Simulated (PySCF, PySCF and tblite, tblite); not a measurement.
# C₆H₁₀OS: conformers and averaged spectra, part 2 of 3

PySCF and tblite. Atoms count from 0. Earlier steps stand in the parts before.

## Step 5: Shieldings, conformer 1: KT3/pcSseg-1 in chloroform

What the job is given:

```
{"job": {"xc": "KT3", "basis": "pcSseg-1", "solvent": "chloroform", "kind": "nmr", "pop": true}, "charge": 0, "multiplicity": 1}
C      2.508853    -0.605666    -0.190608
C      1.689940     0.567980     0.346286
C      0.233611     0.307315     0.201781
C     -0.712003     0.241973     1.121630
C     -2.109578     0.002775     0.644862
C     -2.002648    -0.512019    -0.783092
S     -0.417209     0.137411    -1.501165
O     -0.652558     1.510802    -1.957551
H      2.288113    -0.767871    -1.243239
H      3.571795    -0.403628    -0.085833
H      2.273982    -1.515299     0.358092
H      1.934016     0.749962     1.395676
H      1.936454     1.467652    -0.224553
H     -0.531167     0.382921     2.177443
H     -2.662043     0.946906     0.673439
H     -2.634417    -0.706381     1.288691
H     -2.823877    -0.202938    -1.423938
H     -1.900023    -1.595577    -0.809579
```

Output:

```text
coarse grid: 15432 points
cycle   1  E = -715.3363932139  dE =  1.149e+00  |g| = 1.049e+00  |ddm| = 4.114e+00
cycle   2  E = -713.7118883729  dE =  1.625e+00  |g| = 2.731e+00  |ddm| = 6.025e+00
cycle   3  E = -715.4937341904  dE = -1.782e+00  |g| = 5.142e-01  |ddm| = 5.761e+00
cycle   4  E = -715.5557248346  dE = -6.199e-02  |g| = 2.064e-01  |ddm| = 8.830e-01
cycle   5  E = -715.5658738933  dE = -1.015e-02  |g| = 5.818e-02  |ddm| = 2.788e-01
cycle   6  E = -715.5664586169  dE = -5.847e-04  |g| = 3.047e-02  |ddm| = 7.603e-02
cycle   7  E = -715.5666686795  dE = -2.101e-04  |g| = 1.046e-02  |ddm| = 3.330e-02
cycle   8  E = -715.5666973388  dE = -2.866e-05  |g| = 2.707e-03  |ddm| = 1.420e-02
cycle   9  E = -715.5666990482  dE = -1.709e-06  |g| = 5.416e-04  |ddm| = 3.032e-03
final grid: 143928 points
cycle  10  E = -715.6274269057  dE = -2.338e-04  |g| = 1.788e-02  |ddm| = 6.629e-02
cycle  11  E = -715.6271747335  dE =  2.522e-04  |g| = 3.988e-02  |ddm| = 5.824e-02
cycle  12  E = -715.6274721808  dE = -2.974e-04  |g| = 4.907e-03  |ddm| = 4.770e-02
cycle  13  E = -715.6274772017  dE = -5.021e-06  |g| = 1.678e-03  |ddm| = 7.734e-03
cycle  14  E = -715.6274779188  dE = -7.171e-07  |g| = 3.986e-04  |ddm| = 2.076e-03
cycle  15  E = -715.6274779569  dE = -3.803e-08  |g| = 1.139e-04  |ddm| = 4.380e-04
cycle  16  E = -715.6274779599  dE = -3.078e-09  |g| = 4.455e-05  |ddm| = 1.679e-04
cycle  17  E = -715.6274779605  dE = -5.214e-10  |g| = 5.423e-06  |ddm| = 5.937e-05
converged SCF energy = -715.6274779605

GIAO shielding tensors (ppm)
atom      isotropic    diamagn.    paramagn.     s11        s22        s33       span
  0 C      167.092     246.961     -79.869    155.867    161.968    183.440     27.572
  1 C      157.465     245.649     -88.184    144.963    158.159    169.274     24.311
  2 C       29.876     268.691    -238.815    -51.941     40.274    101.294    153.235
  3 C       57.396     250.951    -193.555    -22.757     66.454    128.490    151.247
  4 C      146.427     251.703    -105.275    115.407    150.213    173.662     58.255
  5 C      127.445     257.249    -129.805     95.845    122.636    163.853     68.008
  6 S      151.174    1055.706    -904.532     15.433    128.842    309.247    293.813
  7 O      257.474     398.674    -141.201     32.042    268.562    471.817    439.775
  8 H       30.194      30.241      -0.047     25.479     30.101     35.001      9.522
  9 H       30.426      27.156       3.270     26.193     27.536     37.547     11.354
 10 H       30.967      30.393       0.574     27.595     29.272     36.035      8.440
 11 H       29.107      30.882      -1.775     24.212     28.839     34.269     10.057
 12 H       28.829      29.932      -1.103     25.027     27.732     33.729      8.702
 13 H       25.428      33.753      -8.325     23.425     25.565     27.294      3.869
 14 H       28.009      29.676      -1.666     24.461     25.706     33.861      9.400
 15 H       28.760      29.350      -0.589     24.106     27.174     35.000     10.894
 16 H       28.845      29.990      -1.146     25.422     27.444     33.667      8.245
 17 H       29.160      31.940      -2.781     25.405     27.509     34.565      9.160
```

It took 22 s on 1 thread of Arm Neoverse V2, shared host; peak memory 0.88 GiB.

This run: HOMO -5.32 eV, LUMO -1.17 eV; dipole 4.57 D.

## Step 6: Single-point energy, conformer 1: PBE0/def2-SVP in chloroform

The job, as its differences from that of step 5:

```diff
@@ -1,2 +1,2 @@
-{"job": {"xc": "KT3", "basis": "pcSseg-1", "solvent": "chloroform", "kind": "nmr", "pop": true}, "charge": 0, "multiplicity": 1}
+{"job": {"xc": "PBE0", "basis": "def2-SVP", "solvent": "chloroform", "kind": "sp"}, "charge": 0, "multiplicity": 1}
 C      2.508853    -0.605666    -0.190608
```

Output:

```text
coarse grid: 15432 points
cycle   1  E = -706.9171928740  dE =  1.303e+00  |g| = 8.732e-01  |ddm| = 4.634e+00
cycle   2  E = -706.4380201252  dE =  4.792e-01  |g| = 1.744e+00  |ddm| = 3.220e+00
cycle   3  E = -707.0635448403  dE = -6.255e-01  |g| = 2.015e-01  |ddm| = 2.547e+00
cycle   4  E = -707.0725000890  dE = -8.955e-03  |g| = 8.037e-02  |ddm| = 3.261e-01
cycle   5  E = -707.0741494915  dE = -1.649e-03  |g| = 1.636e-02  |ddm| = 1.059e-01
cycle   6  E = -707.0742049868  dE = -5.550e-05  |g| = 6.827e-03  |ddm| = 2.199e-02
cycle   7  E = -707.0742162043  dE = -1.122e-05  |g| = 1.577e-03  |ddm| = 8.221e-03
cycle   8  E = -707.0742168370  dE = -6.327e-07  |g| = 3.942e-04  |ddm| = 2.419e-03
final grid: 143928 points
cycle   9  E = -707.1614234227  dE = -2.967e-05  |g| = 1.061e-02  |ddm| = 4.001e-02
cycle  10  E = -707.1613904991  dE =  3.292e-05  |g| = 1.605e-02  |ddm| = 3.101e-02
cycle  11  E = -707.1614507803  dE = -6.028e-05  |g| = 2.576e-03  |ddm| = 2.020e-02
cycle  12  E = -707.1614521709  dE = -1.391e-06  |g| = 1.639e-04  |ddm| = 2.695e-03
cycle  13  E = -707.1614521755  dE = -4.556e-09  |g| = 9.836e-05  |ddm| = 3.145e-04
cycle  14  E = -707.1614521777  dE = -2.241e-09  |g| = 3.216e-05  |ddm| = 1.413e-04
cycle  15  E = -707.1614521779  dE = -2.510e-10  |g| = 9.800e-06  |ddm| = 4.449e-05
converged SCF energy = -707.1614521779
```

It took 12 s on 1 thread of Arm Neoverse V2, shared host; peak memory 0.66 GiB.

In short: HOMO -6.42 eV, LUMO -0.11 eV; dipole 4.80 D.

## Step 7: Shieldings, conformer 2: KT3/pcSseg-1 in chloroform

What the job is given:

```
{"job": {"xc": "KT3", "basis": "pcSseg-1", "solvent": "chloroform", "kind": "nmr", "pop": false}, "charge": 0, "multiplicity": 1}
C      2.552646     0.330690     0.271569
C      1.629618    -0.529639    -0.590958
C      0.209982    -0.146871    -0.380325
C     -0.669069     0.375167    -1.215596
C     -2.036118     0.661842    -0.672829
C     -2.167375    -0.121499     0.626476
S     -0.454754    -0.371215     1.310209
O     -0.324527    -1.795270     1.634118
H      3.589486     0.043260     0.117196
H      2.441342     1.382705     0.017281
H      2.308604     0.199039     1.323548
H      1.893375    -0.432245    -1.646687
H      1.745670    -1.577007    -0.298193
H     -0.451507     0.607697    -2.247679
H     -2.810695     0.381019    -1.390325
H     -2.134985     1.736016    -0.488073
H     -2.559186    -1.124024     0.462976
H     -2.771265     0.386653     1.374181
```

Output:

```text
coarse grid: 15432 points
cycle   1  E = -715.3384339028  dE =  1.144e+00  |g| = 1.043e+00  |ddm| = 4.102e+00
cycle   2  E = -713.7328986690  dE =  1.606e+00  |g| = 2.722e+00  |ddm| = 6.010e+00
cycle   3  E = -715.4931200903  dE = -1.760e+00  |g| = 5.139e-01  |ddm| = 5.739e+00
cycle   4  E = -715.5553801572  dE = -6.226e-02  |g| = 2.028e-01  |ddm| = 8.872e-01
cycle   5  E = -715.5652650479  dE = -9.885e-03  |g| = 5.414e-02  |ddm| = 2.650e-01
cycle   6  E = -715.5658123083  dE = -5.473e-04  |g| = 2.575e-02  |ddm| = 7.380e-02
cycle   7  E = -715.5659531410  dE = -1.408e-04  |g| = 1.012e-02  |ddm| = 2.741e-02
cycle   8  E = -715.5659794891  dE = -2.635e-05  |g| = 2.768e-03  |ddm| = 1.400e-02
cycle   9  E = -715.5659813139  dE = -1.825e-06  |g| = 5.766e-04  |ddm| = 3.175e-03
final grid: 143928 points
cycle  10  E = -715.6270400373  dE = -2.326e-04  |g| = 1.752e-02  |ddm| = 6.589e-02
cycle  11  E = -715.6268053483  dE =  2.347e-04  |g| = 3.858e-02  |ddm| = 5.956e-02
cycle  12  E = -715.6270831992  dE = -2.779e-04  |g| = 4.884e-03  |ddm| = 4.860e-02
cycle  13  E = -715.6270881294  dE = -4.930e-06  |g| = 1.674e-03  |ddm| = 7.753e-03
cycle  14  E = -715.6270888375  dE = -7.081e-07  |g| = 4.113e-04  |ddm| = 1.975e-03
cycle  15  E = -715.6270888787  dE = -4.117e-08  |g| = 1.093e-04  |ddm| = 4.492e-04
cycle  16  E = -715.6270888815  dE = -2.793e-09  |g| = 4.409e-05  |ddm| = 1.675e-04
cycle  17  E = -715.6270888820  dE = -5.059e-10  |g| = 5.212e-06  |ddm| = 5.955e-05
converged SCF energy = -715.6270888820

GIAO shielding tensors (ppm)
atom      isotropic    diamagn.    paramagn.     s11        s22        s33       span
  0 C      168.556     247.310     -78.754    156.199    166.272    183.197     26.998
  1 C      158.351     245.471     -87.120    142.939    159.829    172.284     29.345
  2 C       30.349     269.060    -238.711    -47.532     38.749     99.829    147.361
  3 C       61.905     251.127    -189.222    -22.484     70.914    137.285    159.769
  4 C      148.906     251.208    -102.302    124.860    150.421    171.437     46.577
  5 C      121.997     256.149    -134.152     71.785    123.326    170.881     99.096
  6 S      148.388    1056.317    -907.929     16.715    134.071    294.376    277.661
  7 O      261.399     398.899    -137.500     55.225    283.859    445.112    389.887
  8 H       30.493      27.214       3.279     26.393     27.519     37.567     11.175
  9 H       30.950      30.329       0.621     27.446     29.144     36.261      8.814
 10 H       30.129      30.485      -0.356     25.204     30.348     34.834      9.631
 11 H       29.191      30.802      -1.611     24.346     28.638     34.588     10.241
 12 H       28.797      30.407      -1.610     25.042     27.897     33.452      8.410
 13 H       25.546      33.757      -8.211     23.134     25.812     27.690      4.555
 14 H       28.636      28.682      -0.046     24.062     26.576     35.270     11.208
 15 H       28.895      29.941      -1.046     25.250     26.716     34.719      9.468
 16 H       29.196      31.422      -2.226     25.936     28.105     33.546      7.610
 17 H       27.795      30.080      -2.285     24.924     26.850     31.610      6.687
```

It took 22 s on 1 thread of Arm Neoverse V2, shared host; peak memory 0.81 GiB.

Key values: HOMO -5.31 eV, LUMO -1.11 eV; dipole 4.67 D.

## Step 8: Single-point energy, conformer 2: PBE0/def2-SVP in chloroform

The job, as its differences from that of step 7:

```diff
@@ -1,2 +1,2 @@
-{"job": {"xc": "KT3", "basis": "pcSseg-1", "solvent": "chloroform", "kind": "nmr", "pop": false}, "charge": 0, "multiplicity": 1}
+{"job": {"xc": "PBE0", "basis": "def2-SVP", "solvent": "chloroform", "kind": "sp"}, "charge": 0, "multiplicity": 1}
 C      2.552646     0.330690     0.271569
```

Output:

```text
coarse grid: 15432 points
cycle   1  E = -706.9193745657  dE =  1.299e+00  |g| = 8.663e-01  |ddm| = 4.624e+00
cycle   2  E = -706.4577773023  dE =  4.616e-01  |g| = 1.720e+00  |ddm| = 3.585e+00
cycle   3  E = -707.0635848376  dE = -6.058e-01  |g| = 1.983e-01  |ddm| = 2.832e+00
cycle   4  E = -707.0723089681  dE = -8.724e-03  |g| = 7.755e-02  |ddm| = 3.310e-01
cycle   5  E = -707.0738522868  dE = -1.543e-03  |g| = 1.503e-02  |ddm| = 1.017e-01
cycle   6  E = -707.0739000279  dE = -4.774e-05  |g| = 6.265e-03  |ddm| = 2.103e-02
cycle   7  E = -707.0739092995  dE = -9.272e-06  |g| = 1.564e-03  |ddm| = 7.473e-03
final grid: 143928 points
cycle   8  E = -707.1614317188  dE = -2.598e-05  |g| = 1.141e-02  |ddm| = 4.142e-02
cycle   9  E = -707.1613925699  dE =  3.915e-05  |g| = 1.728e-02  |ddm| = 3.621e-02
cycle  10  E = -707.1614639220  dE = -7.135e-05  |g| = 2.560e-03  |ddm| = 2.390e-02
cycle  11  E = -707.1614652869  dE = -1.365e-06  |g| = 1.948e-04  |ddm| = 2.984e-03
cycle  12  E = -707.1614652918  dE = -4.896e-09  |g| = 1.333e-04  |ddm| = 3.509e-04
cycle  13  E = -707.1614652961  dE = -4.272e-09  |g| = 3.148e-05  |ddm| = 1.691e-04
cycle  14  E = -707.1614652963  dE = -2.403e-10  |g| = 1.006e-05  |ddm| = 4.578e-05
converged SCF energy = -707.1614652963
```

It took 12 s on 1 thread of Arm Neoverse V2, shared host; peak memory 0.66 GiB.

Key values: HOMO -6.40 eV, LUMO -0.04 eV; dipole 4.93 D.

## Step 9: Shieldings, conformer 3: KT3/pcSseg-1 in chloroform

What the job is given:

```
{"job": {"xc": "KT3", "basis": "pcSseg-1", "solvent": "chloroform", "kind": "nmr", "pop": false}, "charge": 0, "multiplicity": 1}
C      2.407840    -0.627776     0.705447
C      1.511498     0.595609     0.907284
C      0.177007     0.376373     0.285937
C     -0.336949     0.910721    -0.807710
C     -1.700425     0.448941    -1.214506
C     -2.315751    -0.217725     0.007064
S     -0.923049    -0.883060     1.039438
O     -0.523494    -2.171056     0.462708
H      3.358899    -0.488208     1.213312
H      1.925023    -1.518167     1.099068
H      2.596381    -0.783720    -0.354167
H      1.379763     0.771352     1.978560
H      1.983055     1.479159     0.469061
H      0.180634     1.634352    -1.420745
H     -1.603744    -0.268369    -2.035320
H     -2.313882     1.279465    -1.570394
H     -2.987798    -1.037583    -0.231669
H     -2.823769     0.506007     0.642216
```

Output:

```text
coarse grid: 15432 points
cycle   1  E = -715.3357992794  dE =  1.145e+00  |g| = 1.048e+00  |ddm| = 4.102e+00
cycle   2  E = -713.6537158280  dE =  1.682e+00  |g| = 2.765e+00  |ddm| = 6.088e+00
cycle   3  E = -715.4927940020  dE = -1.839e+00  |g| = 5.137e-01  |ddm| = 5.840e+00
cycle   4  E = -715.5543386566  dE = -6.154e-02  |g| = 2.132e-01  |ddm| = 8.910e-01
cycle   5  E = -715.5652094570  dE = -1.087e-02  |g| = 5.854e-02  |ddm| = 2.811e-01
cycle   6  E = -715.5658060428  dE = -5.966e-04  |g| = 3.036e-02  |ddm| = 7.573e-02
cycle   7  E = -715.5660141761  dE = -2.081e-04  |g| = 1.051e-02  |ddm| = 3.331e-02
cycle   8  E = -715.5660428105  dE = -2.863e-05  |g| = 2.952e-03  |ddm| = 1.413e-02
cycle   9  E = -715.5660448637  dE = -2.053e-06  |g| = 5.284e-04  |ddm| = 3.099e-03
final grid: 143928 points
cycle  10  E = -715.6269957960  dE = -2.299e-04  |g| = 1.752e-02  |ddm| = 6.545e-02
cycle  11  E = -715.6267582924  dE =  2.375e-04  |g| = 3.879e-02  |ddm| = 5.650e-02
cycle  12  E = -715.6270386432  dE = -2.804e-04  |g| = 5.018e-03  |ddm| = 4.645e-02
cycle  13  E = -715.6270439529  dE = -5.310e-06  |g| = 1.663e-03  |ddm| = 7.884e-03
cycle  14  E = -715.6270446672  dE = -7.143e-07  |g| = 3.560e-04  |ddm| = 2.073e-03
cycle  15  E = -715.6270446961  dE = -2.889e-08  |g| = 1.205e-04  |ddm| = 4.121e-04
cycle  16  E = -715.6270446996  dE = -3.477e-09  |g| = 4.479e-05  |ddm| = 1.669e-04
cycle  17  E = -715.6270447001  dE = -5.300e-10  |g| = 6.239e-06  |ddm| = 5.969e-05
converged SCF energy = -715.6270447001

GIAO shielding tensors (ppm)
atom      isotropic    diamagn.    paramagn.     s11        s22        s33       span
  0 C      165.547     247.206     -81.659    154.678    160.543    181.420     26.742
  1 C      153.650     245.292     -91.642    140.743    153.149    167.058     26.315
  2 C       31.020     268.836    -237.816    -52.171     38.312    106.918    159.089
  3 C       55.098     251.506    -196.408    -26.920     64.269    127.944    154.863
  4 C      145.981     251.338    -105.357    114.441    149.862    173.640     59.199
  5 C      125.443     257.117    -131.674     92.029    121.605    162.694     70.665
  6 S      132.739    1055.876    -923.137    -11.925    117.403    292.739    304.664
  7 O      244.509     400.798    -156.289     19.686    239.871    473.970    454.284
  8 H       30.481      27.381       3.101     26.555     27.367     37.523     10.968
  9 H       30.068      30.790      -0.722     24.995     30.812     34.397      9.402
 10 H       30.664      30.933      -0.269     27.416     29.084     35.492      8.075
 11 H       28.867      29.789      -0.922     25.126     27.879     33.595      8.468
 12 H       28.969      30.807      -1.838     24.563     28.363     33.980      9.417
 13 H       25.335      34.010      -8.675     23.583     25.182     27.240      3.657
 14 H       27.927      30.535      -2.609     24.712     25.622     33.446      8.733
 15 H       28.757      28.996      -0.239     24.051     27.228     34.991     10.940
 16 H       28.865      30.041      -1.176     25.481     27.442     33.672      8.191
 17 H       28.979      31.221      -2.243     25.109     27.465     34.362      9.253
```

Wall time 22 s (1 thread of Arm Neoverse V2, shared host); peak memory 0.81 GiB.

Key values: HOMO -5.34 eV, LUMO -1.23 eV; dipole 4.48 D.

## Step 10: Single-point energy, conformer 3: PBE0/def2-SVP in chloroform

The job, as its differences from that of step 9:

```diff
@@ -1,2 +1,2 @@
-{"job": {"xc": "KT3", "basis": "pcSseg-1", "solvent": "chloroform", "kind": "nmr", "pop": false}, "charge": 0, "multiplicity": 1}
+{"job": {"xc": "PBE0", "basis": "def2-SVP", "solvent": "chloroform", "kind": "sp"}, "charge": 0, "multiplicity": 1}
 C      2.407840    -0.627776     0.705447
```

Output:

```text
coarse grid: 15432 points
cycle   1  E = -706.9182430596  dE =  1.298e+00  |g| = 8.690e-01  |ddm| = 4.612e+00
cycle   2  E = -706.4346825037  dE =  4.836e-01  |g| = 1.747e+00  |ddm| = 3.361e+00
cycle   3  E = -707.0636794096  dE = -6.290e-01  |g| = 1.990e-01  |ddm| = 2.673e+00
cycle   4  E = -707.0723719934  dE = -8.693e-03  |g| = 8.086e-02  |ddm| = 3.272e-01
cycle   5  E = -707.0740463304  dE = -1.674e-03  |g| = 1.607e-02  |ddm| = 1.052e-01
cycle   6  E = -707.0740995640  dE = -5.323e-05  |g| = 6.767e-03  |ddm| = 2.198e-02
cycle   7  E = -707.0741106153  dE = -1.105e-05  |g| = 1.542e-03  |ddm| = 8.146e-03
cycle   8  E = -707.0741112136  dE = -5.982e-07  |g| = 4.337e-04  |ddm| = 2.346e-03
final grid: 143928 points
cycle   9  E = -707.1614646023  dE = -2.739e-05  |g| = 1.050e-02  |ddm| = 3.793e-02
cycle  10  E = -707.1614335243  dE =  3.108e-05  |g| = 1.571e-02  |ddm| = 3.059e-02
cycle  11  E = -707.1614915217  dE = -5.800e-05  |g| = 2.601e-03  |ddm| = 2.023e-02
cycle  12  E = -707.1614929385  dE = -1.417e-06  |g| = 1.434e-04  |ddm| = 2.772e-03
cycle  13  E = -707.1614929418  dE = -3.300e-09  |g| = 8.999e-05  |ddm| = 2.650e-04
cycle  14  E = -707.1614929437  dE = -1.923e-09  |g| = 2.643e-05  |ddm| = 1.287e-04
cycle  15  E = -707.1614929439  dE = -1.630e-10  |g| = 1.041e-05  |ddm| = 3.870e-05
converged SCF energy = -707.1614929439
```

Run time: 12 s. Hardware: 1 thread of Arm Neoverse V2, shared host; peak memory 0.66 GiB.

In short: HOMO -6.45 eV, LUMO -0.16 eV; dipole 4.73 D.

## Step 11: Shieldings, conformer 4: KT3/pcSseg-1 in chloroform

What the job is given:

```
{"job": {"xc": "KT3", "basis": "pcSseg-1", "solvent": "chloroform", "kind": "nmr", "pop": false}, "charge": 0, "multiplicity": 1}
C      2.629250     0.027455    -0.239748
C      1.475760    -0.961019    -0.122426
C      0.149696    -0.326209     0.095484
C     -0.195566     0.930766     0.305230
C     -1.658422     1.213883     0.472411
C     -2.407634     0.007728    -0.077325
S     -1.285238    -1.466649     0.086525
O     -1.276003    -2.149311    -1.211226
H      3.559076    -0.506065    -0.419594
H      2.460454     0.713943    -1.065784
H      2.735210     0.603704     0.676473
H      1.402726    -1.562190    -1.034485
H      1.665076    -1.658608     0.700284
H      0.504147     1.749215     0.373554
H     -1.942502     2.131990    -0.047418
H     -1.881909     1.356587     1.534266
H     -2.606808     0.099309    -1.143788
H     -3.336072    -0.198212     0.449480
```

Output:

```text
coarse grid: 15432 points
cycle   1  E = -715.3372764594  dE =  1.142e+00  |g| = 1.046e+00  |ddm| = 4.135e+00
cycle   2  E = -713.7287740696  dE =  1.609e+00  |g| = 2.729e+00  |ddm| = 6.000e+00
cycle   3  E = -715.4933173259  dE = -1.765e+00  |g| = 5.139e-01  |ddm| = 5.723e+00
cycle   4  E = -715.5552822683  dE = -6.196e-02  |g| = 2.056e-01  |ddm| = 8.929e-01
cycle   5  E = -715.5655766379  dE = -1.029e-02  |g| = 4.999e-02  |ddm| = 2.724e-01
cycle   6  E = -715.5661213255  dE = -5.447e-04  |g| = 1.761e-02  |ddm| = 7.521e-02
cycle   7  E = -715.5661911035  dE = -6.978e-05  |g| = 5.908e-03  |ddm| = 1.922e-02
cycle   8  E = -715.5661973943  dE = -6.291e-06  |g| = 3.118e-03  |ddm| = 9.296e-03
final grid: 143928 points
cycle   9  E = -715.6278812094  dE = -2.224e-04  |g| = 1.951e-02  |ddm| = 7.468e-02
cycle  10  E = -715.6275485883  dE =  3.326e-04  |g| = 4.456e-02  |ddm| = 6.500e-02
cycle  11  E = -715.6279411099  dE = -3.925e-04  |g| = 4.999e-03  |ddm| = 5.209e-02
cycle  12  E = -715.6279464394  dE = -5.329e-06  |g| = 1.695e-03  |ddm| = 7.928e-03
cycle  13  E = -715.6279471932  dE = -7.538e-07  |g| = 3.379e-04  |ddm| = 2.125e-03
cycle  14  E = -715.6279472204  dE = -2.716e-08  |g| = 1.220e-04  |ddm| = 5.104e-04
cycle  15  E = -715.6279472239  dE = -3.509e-09  |g| = 3.969e-05  |ddm| = 1.508e-04
cycle  16  E = -715.6279472242  dE = -3.663e-10  |g| = 6.064e-06  |ddm| = 4.724e-05
converged SCF energy = -715.6279472242

GIAO shielding tensors (ppm)
atom      isotropic    diamagn.    paramagn.     s11        s22        s33       span
  0 C      171.007     247.700     -76.694    163.534    165.701    183.786     20.253
  1 C      159.734     247.169     -87.435    148.187    162.906    168.109     19.922
  2 C       31.018     268.503    -237.485    -41.930     36.710     98.274    140.204
  3 C       63.864     252.762    -188.897    -22.198     64.381    149.409    171.606
  4 C      148.503     250.985    -102.482    124.380    149.631    171.498     47.118
  5 C      120.912     255.919    -135.007     71.489    120.973    170.274     98.784
  6 S      138.177    1055.720    -917.543     16.701    131.255    266.574    249.872
  7 O      259.223     398.404    -139.181     55.462    278.862    443.347    387.885
  8 H       30.243      27.084       3.158     25.604     27.965     37.160     11.555
  9 H       30.549      31.395      -0.847     26.670     28.813     36.163      9.494
 10 H       30.439      30.883      -0.444     26.521     28.771     36.024      9.503
 11 H       28.953      30.882      -1.930     23.409     29.902     33.547     10.137
 12 H       29.364      29.840      -0.476     24.198     28.873     35.022     10.824
 13 H       25.682      35.282      -9.601     22.488     25.865     28.693      6.205
 14 H       28.588      29.581      -0.993     23.974     26.735     35.054     11.081
 15 H       28.857      29.781      -0.924     24.985     26.839     34.748      9.764
 16 H       29.135      31.591      -2.455     25.938     28.082     33.386      7.449
 17 H       27.767      29.338      -1.571     24.820     26.873     31.607      6.787
```

Wall time 20 s (1 thread of Arm Neoverse V2, shared host); peak memory 0.79 GiB.

This run: HOMO -5.32 eV, LUMO -1.05 eV; dipole 4.65 D.

[end of part 2 of 3]
